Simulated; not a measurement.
**Mg3I: a trial structure relaxed**

Where does Mg3I go from the start given, random cell with space group P6/m (No. 175)?

Computed with an electronic-structure code (DFT PBE, scalar-relativistic, plane waves, PAW, unless a step's input says otherwise).

## 1. The structure to begin with

The structure is hexagonal, space group P6/m (No. 175). Conventional cell: a = 6.332 Å, b = 6.332 Å, c = 6.660 Å, α = 90.00°, β = 90.00°, γ = 120.00°. Mg (site symmetry m) is surrounded by 2 Mg at 1.87 Å and 2 I at 2.17 Å. I (site symmetry 6) has 6 Mg at 2.17 Å and 1 I at 2.22 Å as nearest neighbours.

Coordinates:

```cif
data_structure
_symmetry_space_group_name_H-M 'P6/m'
_symmetry_Int_Tables_number 175
_cell_length_a 6.3323
_cell_length_b 6.3323
_cell_length_c 6.6603
_cell_angle_alpha 90.000
_cell_angle_beta 90.000
_cell_angle_gamma 120.000
_cell_volume 231.28
loop_
_atom_site_label
_atom_site_type_symbol
_atom_site_symmetry_multiplicity
_atom_site_Wyckoff_symbol
_atom_site_fract_x
_atom_site_fract_y
_atom_site_fract_z
_atom_site_occupancy
Mg1 Mg 6 k 0.33333 0.10762 0.50000 1
I1 I 2 e 0.00000 0.00000 0.33333 1
```

## 2. Rough relaxation on the coarse mesh

Contents of input.yaml:

```yaml
crystal:
  lattice:
    - [6.3322812467, 0.0, 0.0]
    - [-3.1661406233, 5.4839164235, 0.0]
    - [0.0, 0.0, 6.6603146964]
  atoms:
    - { symbol: Mg, position: [0.3333333333, 0.1076175817, 0.5] }
    - { symbol: Mg, position: [0.8923824183, 0.2257157517, 0.5] }
    - { symbol: Mg, position: [0.2257157517, 0.3333333333, 0.5] }
    - { symbol: Mg, position: [0.7742842483, 0.6666666667, 0.5] }
    - { symbol: Mg, position: [0.1076175817, 0.7742842483, 0.5] }
    - { symbol: Mg, position: [0.6666666667, 0.8923824183, 0.5] }
    - { symbol: I, position: [0.0, 0.0, 0.3333333333] }
    - { symbol: I, position: [0.0, 0.0, 0.6666666667] }
basis:
  ecutwfc: 420
kpoints:
  mp_grid: { grid: [3, 3, 4] }
hamiltonian:
  xc: pbe
scf:
  occupations: { method: gaussian, width: 0.1 }
  lower_state_search: "off"
output:
  forces: true
  stress: true
  eigenvalues: true
relax:
  adjacent_minimum: "off"
  f_tol: 0.04
  max_steps: 70
  cell: { stress_tol: 0.4 }
```

Started as:

```
> dft run input.yaml --threads 1 --pin off --max-ram 2560MiB --backend cpu --events-out ev --progress --plain --runs-dir out
```

Log:

```text
Warning: RAYON_NUM_THREADS=1 ignored (pool sized by the plan → 1); use --threads N
Engine: dft, aarch64-unknown-linux-gnu
Pseudopotentials: kind: paw
Pseudopotential: Mg, paw, valence charge 10, recommended cutoff 420 eV (normal), Mg.paw
Pseudopotential: I, paw, valence charge 17, recommended cutoff 420 eV (normal), I.paw
Functional definition: PBE
  parameter kappa = 0.804
  parameter beta = 0.06672455060314922
  exchange = pbe_x(kappa = kappa, mu = beta*pi^2/3)
  correlation = pbe_c(beta = beta)
Crystal: 8 atoms, lattice volume = 231.284 Å³
Basis set: ecut = 420 eV, 4559 PW (Γ), exchange–correlation on 90×90×90 points (8 copies of the dense FFT grid, shifted against one another)
Bands: 57, of which v1, the nominal top of the filled ones, is band 47 counted from 1 (46 counted from 0)
Symmetry: 12 space group operations
Space group: P6/m (ITA 175), of the structure as read, at distance tolerance 6.1e-5 Å
k-points: 9 of 36
Non-local potential: Mg, projectors of the file, l = 0: 3, l = 1: 2, l = 2: 1
Non-local potential: I, projectors of the file, l = 0: 2, l = 1: 2, l = 2: 2, l = 3: 2
PAW form: soft (Blöchl's): semilocal exchange-correlation on the pseudo side does not see the compensation charge
PAW one-centre angular grid: Mg, 110 points (default); XC on 64 Gauss nodes
PAW one-centre angular grid: I, 590 points (default); XC on 64 Gauss nodes
Initial density: superposition of atomic densities (neutral atoms: chi_scale 0, normalization atom), corrected by the library's trained network
Initial wavefunctions: pseudopotential atomic-orbital guess
Functional: x = pbe(κ = 0.804, μ = 0.2195149727645171), c = pbe(β = 0.06672455060314922)
SCF iter   1: F=—  HF=-26515.267453 eV  |F-HF|=—  |Δ(HF+E_count)|=         —  Δρ=1.97e-2  dr2=1.20e0  ethr=1.77e-3  ⟨swp⟩=12.7  Hψ=2746  notcnv=0
preconditioner: auto → LDOS  [insulator: Δε(μ)=0.172 eV  Ē_g=7.582 eV  σ=0.100 eV  W_gap=0.76  n_scr=58 (ndim 8)  ℏωp=11.5 eV  f_vac=0.360  D(μ)=3.00/eV (n_scr^D=20)  ε∞_Penn≈3.3  β→1.0]
SCF iter   2: F=—  HF=-26515.107687 eV  |F-HF|=—  |Δ(HF+E_count)|=   1.60e-1  Δρ=1.16e-2  dr2=7.20e-1  ethr=1.27e-3  ⟨swp⟩=3.8  Hψ=1131  notcnv=0  defer=41
SCF iter   3: F=—  HF=-26514.970279 eV  |F-HF|=—  |Δ(HF+E_count)|=   1.37e-1  Δρ=4.69e-3  dr2=1.32e-1  ethr=7.66e-4  ⟨swp⟩=3.7  Hψ=1010  notcnv=0  defer=41
SCF iter   4: F=—  HF=-26514.940740 eV  |F-HF|=—  |Δ(HF+E_count)|=   2.95e-2  Δρ=1.12e-3  dr2=1.19e-2  ethr=1.40e-4  ⟨swp⟩=2.3  Hψ=970  notcnv=0  defer=41
SCF iter   5: F=—  HF=-26514.939730 eV  |F-HF|=—  |Δ(HF+E_count)|=   1.01e-3  Δρ=4.00e-4  dr2=5.85e-4  ethr=1.26e-5  ⟨swp⟩=2.0  Hψ=556  notcnv=0  defer=41
SCF iter   6: F=—  HF=-26514.939721 eV  |F-HF|=—  |Δ(HF+E_count)|=   8.63e-6  Δρ=9.06e-5  dr2=5.62e-5  ethr=6.23e-7  ⟨swp⟩=2.0  Hψ=843  notcnv=0  defer=41
SCF iter   7: F=—  HF=-26514.939563 eV  |F-HF|=—  |Δ(HF+E_count)|=   1.58e-4  Δρ=4.08e-5  dr2=9.73e-6  ethr=5.98e-8  ⟨swp⟩=2.4  Hψ=607  notcnv=0  defer=41
SCF iter   8: F=—  HF=-26514.939569 eV  |F-HF|=—  |Δ(HF+E_count)|=   6.17e-6  Δρ=1.63e-5  dr2=7.74e-7  ethr=1.04e-8  ⟨swp⟩=2.8  Hψ=779  notcnv=0  defer=41
SCF iter   9: F=-26514.939570 eV  HF=-26514.939570 eV  |F-HF|=1.73e-8  |Δ(HF+E_count)|=   2.36e-7  Δρ=4.64e-6  dr2=9.86e-8  ethr=1.06e-10  ⟨swp⟩=14.0  Hψ=3122  notcnv=0
SCF 1 converged in 9 iterations: F = -26514.939570 eV  dr2 = 9.86e-8
relax step   1: F+E_penalty+E_count = -26514.93956951 eV  Δ(F+E_penalty+E_count) = +0.000e0 eV  max|allowed force component| = 4.250e1 eV/Å  Δτ_max = 0.0000 Å  P = +79.152 GPa  Ω = 231.284 Å³  (9 SCF iters, dr2 threshold 1.00e-7 eV, accepted)
[... from here on, the SCF cycles and remarks between the steps are left out ...]
relax step   2: F+E_penalty+E_count = -26539.48213396 eV  Δ(F+E_penalty+E_count) = -2.454e1 eV  max|allowed force component| = 1.705e1 eV/Å  Δτ_max = 0.1985 Å  P = +44.881 GPa  Ω = 241.034 Å³  energy of the carried Pulay correction = -1.518e-3 eV  (8 SCF iters, dr2 threshold 8.00e-7 eV, accepted)
relax step   3: F+E_penalty+E_count = -26554.76661410 eV  Δ(F+E_penalty+E_count) = -1.528e1 eV  max|allowed force component| = 1.043e1 eV/Å  Δτ_max = 0.1935 Å  P = +24.094 GPa  Ω = 265.067 Å³  energy of the carried Pulay correction = -5.007e-3 eV  (8 SCF iters, dr2 threshold 8.00e-7 eV, accepted)
relax step   4: F+E_penalty+E_count = -26561.31770002 eV  Δ(F+E_penalty+E_count) = -6.551e0 eV  max|allowed force component| = 5.300e0 eV/Å  Δτ_max = 0.0866 Å  P = +12.932 GPa  Ω = 293.607 Å³  energy of the carried Pulay correction = -8.739e-3 eV  (8 SCF iters, dr2 threshold 8.00e-7 eV, accepted)
relax step   5: F+E_penalty+E_count = -26564.76627512 eV  Δ(F+E_penalty+E_count) = -3.449e0 eV  max|allowed force component| = 2.405e0 eV/Å  Δτ_max = 0.0766 Å  P = +6.137 GPa  Ω = 327.134 Å³  energy of the carried Pulay correction = -1.264e-2 eV  (8 SCF iters, dr2 threshold 8.00e-7 eV, accepted)
relax step   6: F+E_penalty+E_count = -26566.06920846 eV  Δ(F+E_penalty+E_count) = -1.303e0 eV  max|allowed force component| = 1.029e0 eV/Å  Δτ_max = 0.0306 Å  P = +1.774 GPa  Ω = 371.710 Å³  energy of the carried Pulay correction = -1.718e-2 eV  (8 SCF iters, dr2 threshold 8.00e-7 eV, accepted)
relax step   7: F+E_penalty+E_count = -26566.22524991 eV  Δ(F+E_penalty+E_count) = -1.560e-1 eV  max|allowed force component| = 3.138e-1 eV/Å  Δτ_max = 0.1690 Å  P = -1.310 GPa  Ω = 409.717 Å³  energy of the carried Pulay correction = -2.057e-2 eV  (8 SCF iters, dr2 threshold 8.00e-7 eV, accepted)
relax step   8: F+E_penalty+E_count = -26566.33773267 eV  Δ(F+E_penalty+E_count) = -1.125e-1 eV  max|allowed force component| = 1.154e-1 eV/Å  Δτ_max = 0.0705 Å  P = +0.018 GPa  Ω = 385.714 Å³  energy of the carried Pulay correction = -1.848e-2 eV  (7 SCF iters, dr2 threshold 8.00e-7 eV, accepted)
relax step   9: F+E_penalty+E_count = -26566.33494271 eV  Δ(F+E_penalty+E_count) = +2.790e-3 eV  max|allowed force component| = 9.749e-2 eV/Å  Δτ_max = 0.0352 Å  P = +0.313 GPa  Ω = 382.985 Å³  energy of the carried Pulay correction = -1.823e-2 eV  (6 SCF iters, dr2 threshold 8.00e-7 eV, rejected (line search))
relax step  10: F+E_penalty+E_count = -26566.34228424 eV  Δ(F+E_penalty+E_count) = -4.552e-3 eV  max|allowed force component| = 9.401e-3 eV/Å  Δτ_max = 0.0135 Å  P = +0.005 GPa  Ω = 386.415 Å³  energy of the carried Pulay correction = -1.854e-2 eV  (7 SCF iters, accepted)
relax step  11: F+E_penalty+E_count = -26566.70632195 eV  Δ(F+E_penalty+E_count) = -3.640e-1 eV  max|allowed force component| = 1.149e-2 eV/Å  Δτ_max = 0.0000 Å  P = +1.512 GPa  Ω = 386.415 Å³  stress off target by 1.81e0 GPa  SCF on the basis re-selected at this cell (its energy is not comparable with the rows above)  (8 SCF iters)
relax step  12: F+E_penalty+E_count = -26566.85428112 eV  Δ(F+E_penalty+E_count) = -1.480e-1 eV  max|allowed force component| = 4.854e-2 eV/Å  Δτ_max = 0.0254 Å  P = +0.760 GPa  Ω = 408.667 Å³  energy of the carried Pulay correction = -8.027e-4 eV  (7 SCF iters, dr2 threshold 8.00e-7 eV, accepted)
relax step  13: F+E_penalty+E_count = -26566.92609056 eV  Δ(F+E_penalty+E_count) = -7.181e-2 eV  max|allowed force component| = 1.922e-2 eV/Å  Δτ_max = 0.0259 Å  P = +0.153 GPa  Ω = 434.692 Å³  energy of the carried Pulay correction = -2.262e-3 eV  (7 SCF iters, dr2 threshold 8.00e-7 eV, accepted)
relax step  14: F+E_penalty+E_count = -26566.94038198 eV  Δ(F+E_penalty+E_count) = -1.429e-2 eV  max|allowed force component| = 3.085e-2 eV/Å  Δτ_max = 0.0239 Å  P = -0.015 GPa  Ω = 448.273 Å³  energy of the carried Pulay correction = -3.103e-3 eV  (8 SCF iters, accepted)
relax step  15: F+E_penalty+E_count = -26566.94773242 eV  Δ(F+E_penalty+E_count) = -7.350e-3 eV  max|allowed force component| = 2.672e-2 eV/Å  Δτ_max = 0.0293 Å  P = -0.058 GPa  Ω = 458.619 Å³  energy of the carried Pulay correction = -3.713e-3 eV  (8 SCF iters, accepted)
relax step  16: F+E_penalty+E_count = -26566.95057077 eV  Δ(F+E_penalty+E_count) = -2.838e-3 eV  max|allowed force component| = 1.183e-2 eV/Å  Δτ_max = 0.0263 Å  P = -0.034 GPa  Ω = 464.782 Å³  energy of the carried Pulay correction = -4.063e-3 eV  (7 SCF iters, accepted)
relax step  17: F+E_penalty+E_count = -26566.95707300 eV  Δ(F+E_penalty+E_count) = -6.502e-3 eV  max|allowed force component| = 1.196e-2 eV/Å  Δτ_max = 0.0000 Å  P = -0.010 GPa  Ω = 464.782 Å³  stress off target by 5.99e-2 GPa  SCF on the basis re-selected at this cell (its energy is not comparable with the rows above)  (7 SCF iters)
basis re-selected at this cell: Δ(F+E_penalty+E_count) = -6.502e-3 eV, ΔP = +0.023 GPa vs the last step (what re-selecting the basis moved, of the pressure what is left beyond the Pulay correction that the steps carried, after the strain that the cell walked since its last selection, with what the two solves' SCF thresholds leave and, on support functions, any second-order correction that the steps lacked; it is no measure of the basis error at this ecutwfc). The dense FFT grid was sized anew with the basis: this SCF ran on 54×54×60 points, the steps before it on 54×54×50, so part of this shift can come from that change (see relax.cell in the input reference). This SCF's stress stands 5.99e-2 GPa from its target on what of the cell is left free (relax.cell.stress_tol is 4.00e-1 GPa) and its largest allowed force component is 1.20e-2 eV/Å (relax.f_tol is 4.00e-2 eV/Å): within both
SCF converged after 7 iterations
Free energy (F): -26566.957073 eV
Harris-Foulkes:  -26566.957073 eV  (|F-HF|=1.22e-9)
Internal energy: -26566.938960 eV  (E = F + TS)
E sigma→0 (E₀):  -26566.948017 eV
Entropy (-TS):   -0.018113 eV (-2.264 meV/atom)
Fermi energy:    1.170208 eV
--- Per-component energies (eV) ---
  E_band       = -3385.175650
  E_kinetic    = 821.563950
  E_local      = -20984.916608  (includes V_loc(G=0)·N_el)
  E_nonlocal   = 394.893672
  E_hartree    = 8929.800362
  E_xc         = -421.412647
  E_vxc        = -470.001851  (∫ρ·V_xc dr)
  E_paw        = -11389.188619  (= ΣΔE_a)
  E_vpaw       = -1006.310623  (= ΣTr[D̂ρ^β])
  E_aug_tail   = -0.000040  (compensation charges beyond the density's cutoff)
  E_ewald      = -3917.679031
  E_smearing   = -0.018113  (= −TS)
  E_closure    = -0.000000  (closes the sum)
  Σ components = -26566.957073   (vs F -26566.957073, Δ=0.00e0)
--- Forces (eV/Å), atoms counted from 1 ---
  atom   1  Mg    -0.00104899    -0.00369162    -0.00000000
  atom   2  Mg     0.00372153     0.00093735    -0.00000000
  atom   3  Mg     0.00267254    -0.00275427     0.00000000
  atom   4  Mg    -0.00267254     0.00275427    -0.00000000
  atom   5  Mg    -0.00372153    -0.00093735     0.00000000
  atom   6  Mg     0.00104899     0.00369162     0.00000000
  atom   7  I      0.00000000    -0.00000000     0.01195699
  atom   8  I     -0.00000000     0.00000000    -0.01195699
  max |Σ_I F_I| component: 1.39e-17 eV/Å
--- Stress (GPa, compression-positive) ---
       -0.045633      -0.000000      -0.000000
        0.000000      -0.045633      -0.000000
       -0.000000      -0.000000       0.059950
  P = ⅓ Tr σ = -0.0104 GPa (-0.104 kbar)
--- Band table (eV; the first three rows and the last of 9) ---
  k-point 0: bands = ["-75.2959", "-75.2931", "-75.2931", "-75.2930", "-75.2930", "-75.2924", "-44.3266", "-44.3266", "-44.3266", "-44.3266", "-44.2496", "-44.2496", "-44.2491", "-44.2491", "-44.2246", "-44.2224", "-42.1067", "-42.1030", "-42.1030", "-42.1029", "-42.1029", "-42.1023", "-42.0537", "-42.0433", "-42.0412", "-42.0412", "-42.0388", "-42.0388", "-42.0154", "-42.0154", "-42.0083", "-41.9968", "-41.9911", "-41.9911", "-11.9445", "-11.5941", "-3.8179", "-2.9010", "-2.9010", "-2.4386", "-1.8593", "-1.8593", "-1.0455", "-1.0455", "-0.8934", "-0.5414", "1.1540", "1.2376", "1.2376", "2.7794", "3.3662", "3.3662", "3.6965", "4.0099", "4.7186", "4.7186", "4.7661"]
[... 3 lines left out ...]
--- Relaxed structure (15 steps of the walk, 14 accepted, 2 SCFs on fresh bases) ---
  F+E_penalty+E_count = -26566.95707300 eV   max|allowed force component| = 1.196e-2 eV/Å   (the final SCF, on the basis selected at the relaxed cell)
  cell:  # Å, volume = 464.7822 Å³
    - [8.000266208840271, -3.6471541776170215e-11, 5.58075752143763e-28]
    - [-4.000133104388551, 6.928433773912132, -1.0601464526081439e-16]
    - [6.338796100734974e-33, -1.2875668506423174e-16, 8.385133860787015]
  atoms:
    - { symbol: Mg, position: [0.42349530803037116, 0.13760904602657706, 0.5000000000000001] }
    - { symbol: Mg, position: [0.8623909539734231, 0.2858862620037941, 0.5000000000000001] }
    - { symbol: Mg, position: [0.2858862620037941, 0.4234953080303711, 0.5000000000000001] }
    - { symbol: Mg, position: [0.7141137379962061, 0.5765046919696291, 0.5000000000000001] }
    - { symbol: Mg, position: [0.13760904602657714, 0.7141137379962061, 0.5000000000000001] }
    - { symbol: Mg, position: [0.5765046919696291, 0.8623909539734231, 0.5000000000000001] }
    - { symbol: I, position: [1.8606129286953317e-18, 4.85340659708411e-18, 0.2787952100435575] }
    - { symbol: I, position: [-5.906680015426033e-19, -4.9155263430469754e-20, 0.7212047899564425] }
```

Run time: 2.5 min. Hardware: 1 thread of Arm Neoverse V2, shared host; peak memory 0.65 GiB.

Step by step:

```
step  E - E(step 1) (eV/cell)  largest force component (eV/Å)  pressure (GPa)  volume (Å³)
   1                   0.0000                         42.5050           79.15       231.28
   2                 -24.5426                         17.0472           44.88       241.03
   3                 -39.8270                         10.4268           24.09       265.07
   4                 -46.3781                          5.3001           12.93       293.61
   5                 -49.8267                          2.4045            6.14       327.13
   6                 -51.1296                          1.0295            1.77       371.71
   7                 -51.2857                          0.3138           -1.31       409.72
   8                 -51.3982                          0.1154            0.02       385.71
   9                 -51.3954                          0.0975            0.31       382.99
  10                 -51.4027                          0.0094            0.01       386.41
  11                 -51.7668                          0.0115            1.51       386.41
  12                 -51.9147                          0.0485            0.76       408.67
  13                 -51.9865                          0.0192            0.15       434.69
  14                 -52.0008                          0.0308           -0.01       448.27
  15                 -52.0082                          0.0267           -0.06       458.62
  16                 -52.0110                          0.0118           -0.03       464.78
  17                 -52.0175                          0.0120           -0.01       464.78
```

Step 1 is the start. Steps 11, 17 each repeat the geometry before them on a plane-wave basis chosen anew, so the energy can jump there without any move. Step 9 was tried and not accepted.

|  | before | after | change |
| --- | --- | --- | --- |
| a (Å) | 6.332 | 8.000 | +26.3 % |
| b (Å) | 6.332 | 8.000 | +26.3 % |
| c (Å) | 6.660 | 8.385 | +25.9 % |
| volume (Å³/atom) | 28.91 | 58.10 | +101.0 % |
| shortest distance (Å) | 1.866 | 2.994 | +60.4 % |
| space group (0.01 Å) | P6/m | P6/m | same |

The run keeps the 12 symmetry operations of the start, so it could not have lowered the symmetry.

[end of part 1 of 3]
